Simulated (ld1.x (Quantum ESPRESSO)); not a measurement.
**Pseudopotential generation for boron: PAW, BLYP**

Aim: build the potential from the settings below, then test how well it stands in for the atom: other configurations, scattering, ghost states and the plane-wave cutoff that it needs.

The numbers are computed with ld1.x (Quantum ESPRESSO) 7.5 (BLYP, non-relativistic, spin-unpolarised reference atom).

### 1 Settings

The settings as typed:

```json
{"element": "boron (B, Z = 5)", "type": "PAW", "frozen core": "[He]", "valence charge": "3", "reference configuration": "2s2 2p1", "partial waves": "2s (bound): rcut 1.20, rcutus 1.40 bohr; 2s channel at 2.45 Ry: rcut 1.20, rcutus 1.40 bohr; 2p (bound): rcut 3.50, rcutus 4.60 bohr; 2p channel at 4.35 Ry: rcut 3.50, rcutus 4.60 bohr", "local potential": "all-electron potential smoothed inside 4.45 bohr (lloc = -1)", "core correction": "Bessel-smoothed model core inside 1.30 bohr", "augmentation charge": "BESSEL, radius 1.15 bohr"}
```

### 2 Generation

Contents of B.in:

```
 &input
   title='B', zed=5., rel=0, dft='BLYP', iswitch=3,
   config='[He] 2s2 2p1',
   nld=2, rlderiv=5.00, eminld=-3.0, emaxld=5.0, deld=0.02
 /
 &inputp
   pseudotype=3, lpaw=.true., tm=.true., lloc=-1, rcloc=4.45,
   nlcc=.true., new_core_ps=.true., rcore=1.30,
   which_augfun='BESSEL', rmatch_augfun=1.15,
   file_pseudopw='B.UPF', file_wfcaegen='ae.wfc', file_wfcncgen='nc.wfc', file_beta='beta', file_chi='chi', file_wfcusgen='us.wfc'
 /
4
2S  1  0   2.00   0.00  1.20  1.40  0.0
2S  1  0   0.00   2.45  1.20  1.40  0.0
2P  2  1   1.00   0.00  3.50  4.60  0.0
2P  2  1   0.00   4.35  3.50  4.60  0.0
 &test
   configts(1)='2s2 2p1'
 /
```

Started as:

```
$ ld1.x < B.in > B.out
```

Output in B.out (without the banner and most projector matrices):

```text
     Program LD1 v.7.5
     --------------------------- All-electron run ----------------------------

     B

     atomic number is  5.00
     dft =BLYP   lsd =0 sic =0 latt =0  beta=0.20 tr2=1.0E-14
     Exchange-correlation= BLYP
                           (   1   3   1   3   0   0   0)
     mesh =1059 r(mesh) = 101.04461 a.u. xmin = -7.00 dx = 0.01250
     1 Ry =  13.60569312 eV

     n l     nl                  e(Ry)          e(Ha)          e(eV)
     1 0     1S 1( 2.00)       -13.3037        -6.6518      -181.0058
     2 0     2S 1( 2.00)        -0.6833        -0.3417        -9.2970
     2 1     2P 1( 1.00)        -0.2601        -0.1301        -3.5389

     final scf error:  8.7E-15 reached in  29 iterations

     Etot =     -49.274426 Ry,     -24.637213 Ha,    -670.412724 eV

     Ekin =      49.102348 Ry,      24.551174 Ha,     668.071482 eV
     Encl =    -113.839478 Ry,     -56.919739 Ha,   -1548.865006 eV
     Eh   =      23.146297 Ry,      11.573149 Ha,     314.921415 eV
     Exc  =      -7.683594 Ry,      -3.841797 Ha,    -104.540616 eV

     normalization and overlap integrals

     s(1S/1S) =  1.000000  <r> =   0.3296  <r2> =    0.1476  r(max) =   0.2103
     s(2S/2S) =  1.000000  <r> =   1.9527  <r2> =    4.6178  r(max) =   1.4964
     s(2P/2P) =  1.000000  <r> =   2.3079  <r2> =    6.9666  r(max) =   1.5536

     ------------------------ End of All-electron run ------------------------

     --------------------- Generating PAW atomic setup --------------------

      Generating local potential from pseudized AE potential:
      Matching radius rcloc =   4.4500

      Local pseudo, rcloc= 4.440 Estimated cut-off energy=     3.23 Ry

      Computing core charge for nlcc:

       r > 1.30 : true rho core
      Core charge pseudized with two Bessel functions
      Integrated core pseudo-charge :   0.11
      Wfc-us  2S rcutus= 1.406  Estimated cut-off energy=    22.13 Ry
      Wfc-us  2S rcutus= 1.406  Estimated cut-off energy=    29.09 Ry
      Wfc-us  2P rcutus= 4.552  Estimated cut-off energy=     4.00 Ry
      Wfc-us  2P rcutus= 4.552  Estimated cut-off energy=     6.66 Ry

     Required augmentation: BESSEL   radius:    1.150000
     Suggested rho cutoff for augmentation:  41.14 Ry

     Estimated PAW energy =  -11.046391 Ryd

     The PAW screened D coefficients
    -2.14315    -0.94165     0.00000     0.00000
    -0.94165    -1.48335     0.00000     0.00000
     0.00000     0.00000    -0.52145     0.59869
     0.00000     0.00000     0.59869    -2.74377

     The PAW descreened D coefficients (US)
    -1.81131    -0.62441     0.00000     0.00000
    -0.62441    -1.09368     0.00000     0.00000
     0.00000     0.00000    -1.39003     0.12753
     0.00000     0.00000     0.12753    -1.31928

     ------------------- End of pseudopotential generation -------------------

     [... the all-electron block is printed once more ...]


     Computing logarithmic derivative in   4.99947
     Computing logarithmic derivative in   4.99947
     Computing the partial wave expansion
     R is outside the sphere for l=    0 j= 0.00
     R is outside the sphere for l=    0 j= 0.00
     R is outside the sphere for l=    1 j= 0.00
     R is outside the sphere for l=    1 j= 0.00

     ---------------------- Testing the pseudopotential ----------------------

     B

     atomic number is  5.00   valence charge is  3.00
     dft = SLA  LYP  B88  BLYP   lsd =0 sic =0 latt =0  beta=0.20 tr2=1.0E-14
     mesh =1059 r(mesh) = 101.04461 xmin = -7.00 dx = 0.01250

     n l     nl             e AE (Ry)        e PS (Ry)    De AE-PS (Ry)
     1 0     2S   1( 2.00)       -0.68332       -0.68332       -0.00000
     2 1     2P   1( 1.00)       -0.26010       -0.26010       -0.00000

     eps = 2.3E-15  iter =  3

     Etot =     -49.274426 Ry,     -24.637213 Ha,    -670.412724 eV
     Etotps =   -11.046391 Ry,      -5.523196 Ha,    -150.293809 eV

     Ekin =       5.731372 Ry,       2.865686 Ha,      77.979293 eV
     Encl =     -13.092513 Ry,      -6.546257 Ha,    -178.132720 eV
     Ehrt =       3.998343 Ry,       1.999172 Ha,      54.400234 eV
     Ecxc =      -7.683594 Ry,      -3.841797 Ha,    -104.540616 eV
     (Ecc =      -0.061862 Ry,      -0.030931 Ha,      -0.841675 eV)

     ---------------------- End of pseudopotential test ----------------------
```

Wall time 0.53 s (1 thread, shared host). (Generation and the later configuration tests together.)

All-electron and pseudo partial waves u(r) = r·R(r), from the program's wave files:

```csv
r (bohr),2s AE,2s PS,2p AE,2p PS
0.230,-0.2861,0.1560,0.1096,0.0075
0.460,-0.0007,0.3098,0.2799,0.0294
0.690,0.3125,0.4556,0.4235,0.0639
0.920,0.5384,0.5827,0.5248,0.1084
1.150,0.6715,0.6776,0.5882,0.1593
1.380,0.7283,0.7283,0.6185,0.2127
1.610,0.7309,0.7309,0.6235,0.2649
1.840,0.6990,0.6990,0.6109,0.3121
2.070,0.6476,0.6476,0.5868,0.3513
2.300,0.5867,0.5867,0.5556,0.3803
2.530,0.5230,0.5230,0.5206,0.3979
2.760,0.4607,0.4607,0.4839,0.4040
2.990,0.4021,0.4021,0.4471,0.3994
3.220,0.3485,0.3485,0.4111,0.3856
3.450,0.3002,0.3002,0.3765,0.3648
3.680,0.2574,0.2574,0.3436,0.3394
3.910,0.2198,0.2198,0.3128,0.3117
4.140,0.1871,0.1871,0.2840,0.2839
4.370,0.1587,0.1587,0.2572,0.2572
4.600,0.1343,0.1343,0.2326,0.2326
4.830,0.1134,0.1134,0.2099,0.2099
5.060,0.0955,0.0955,0.1891,0.1891
5.290,0.0803,0.0803,0.1701,0.1701
5.520,0.0675,0.0675,0.1529,0.1529
5.750,0.0566,0.0566,0.1372,0.1372
5.980,0.0474,0.0474,0.1231,0.1231
```

### 3 Testing the new file in other configurations

Contents of B.test.in:

```
 &input
   title='B', zed=5., rel=0, dft='BLYP', iswitch=2,
   config='[He] 2s2 2p1'
 /
 &test
   file_pseudo='B.UPF', nconf=8,
   configts(1)='2s2 2p1',
   configts(2)='2s2 2p0',
   configts(3)='2s1 2p0',
   configts(4)='2s2 2p0.5',
   configts(5)='2s1 2p1',
   configts(6)='2s1 2p2',
   configts(7)='2s2 2p1.3',
   configts(8)='2s0 2p3'
 /
```

Started as:

```
$ ld1.x < B.test.in > B.test.out
```

B.test.out, the pseudopotential blocks:

```text
     ---------------------- Testing the pseudopotential ----------------------

     B

     atomic number is  5.00   valence charge is  3.00
     dft =SLA  LYP  B88  BLYP   lsd =0 sic =0 latt =0  beta=0.20 tr2=1.0E-14
     mesh =1059 r(mesh) = 101.04461 xmin = -7.00 dx = 0.01250

     n l     nl             e AE (Ry)        e PS (Ry)    De AE-PS (Ry)
     1 0     2S   1( 2.00)       -0.68332       -0.68332       -0.00000
     2 1     2P   1( 1.00)       -0.26010       -0.26010       -0.00000

     eps = 8.2E-15  iter =  3

     Etot =     -49.274426 Ry,     -24.637213 Ha,    -670.412725 eV
     Etotps =   -11.046391 Ry,      -5.523196 Ha,    -150.293810 eV

     Ekin =       5.731372 Ry,       2.865686 Ha,      77.979293 eV
     Encl =     -13.092513 Ry,      -6.546257 Ha,    -178.132720 eV
     Ehrt =       3.998343 Ry,       1.999172 Ha,      54.400234 eV
     Ecxc =      -7.683594 Ry,      -3.841797 Ha,    -104.540616 eV
     (Ecc =      -0.061862 Ry,      -0.030931 Ha,      -0.841675 eV)

     ---------------------- End of pseudopotential test ----------------------
```

7 tests gave no usable energy difference (2s2 2p0; 2s1 2p0; 2s2 2p0.5; 2s1 2p1; others); the test run stopped with "negative rho".

### 4 Logarithmic derivatives

Taken from the files of the generation run. The phase is arctan(r·u′/u) with u = r·R, unwrapped, with energies in Ry. A pole is an energy at which the radial function vanishes at the test radius. The pseudo phase is shifted by a multiple of π to meet the all-electron one at the reference energy. Levels narrower than the energy grid can be missing from the poles. Left out: p, where the overlap operator is not positive , so their phases aren't trusted. The last column is the largest difference on the grid between −1 and +1 Ry.

| channel | radius (bohr) | reference (Ry) | poles AE | poles PS | window around the reference with phases within 0.05 rad (Ry) | largest difference near zero (rad) |
| --- | --- | --- | --- | --- | --- | --- |
| s | 5.00 | -0.68 | -0.67, 0.83, 3.06 | -0.66, 0.86, 3.07 | below 0.0 | 0.141 |

Phases (rad) along the scan:

```csv
E (Ry),s AE,s PS
-3.00,1.452,1.452
-2.52,1.440,1.440
-2.04,1.425,1.425
-1.56,1.400,1.401
-1.08,1.355,1.356
-0.60,-1.759,-1.758
-0.12,-2.095,-2.077
0.36,-4.332,-4.275
0.84,-4.717,-4.703
1.32,-4.888,-4.874
1.80,-6.046,-5.940
2.28,-7.676,-7.675
2.76,-7.811,-7.811
3.24,-7.877,-7.875
3.72,-7.947,-7.937
4.20,-8.129,-8.065
4.68,-10.463,-9.631
```

### 5 Cutoff and ghost test in a Bessel basis

This step uses the generator's waves and projectors in a separate script. Basis: spherical Bessel functions vanishing at 20 bohr, q² up to the cutoff; potential fixed at the reference.

No cutoffs are read. The overlap operator is not positive in p (lowest eigenvalue -0.093), so the test is not defined there. The ghost test is not conclusive.

### 6 Outcome

| quantity | value |
| --- | --- |
| cutoffs | not determined |
| bound ghosts | not determined |
| configuration tests | no usable energy difference |
| largest phase difference near zero energy, channels read | 0.141 rad |
| lowest eigenvalue of the overlap (Bessel basis) | -0.093 (p) |

In words: The overlap operator is not positive definite in p, so a plane-wave run would break down once the basis is large enough. The test run broke off, so later configurations gave nothing; no test gave an energy difference. No cutoffs are read. Ghosts could not be judged. Of the channels read, s scatters worst near zero energy, by up to 0.14 rad. All of this concerns the isolated atom, not yet a solid.
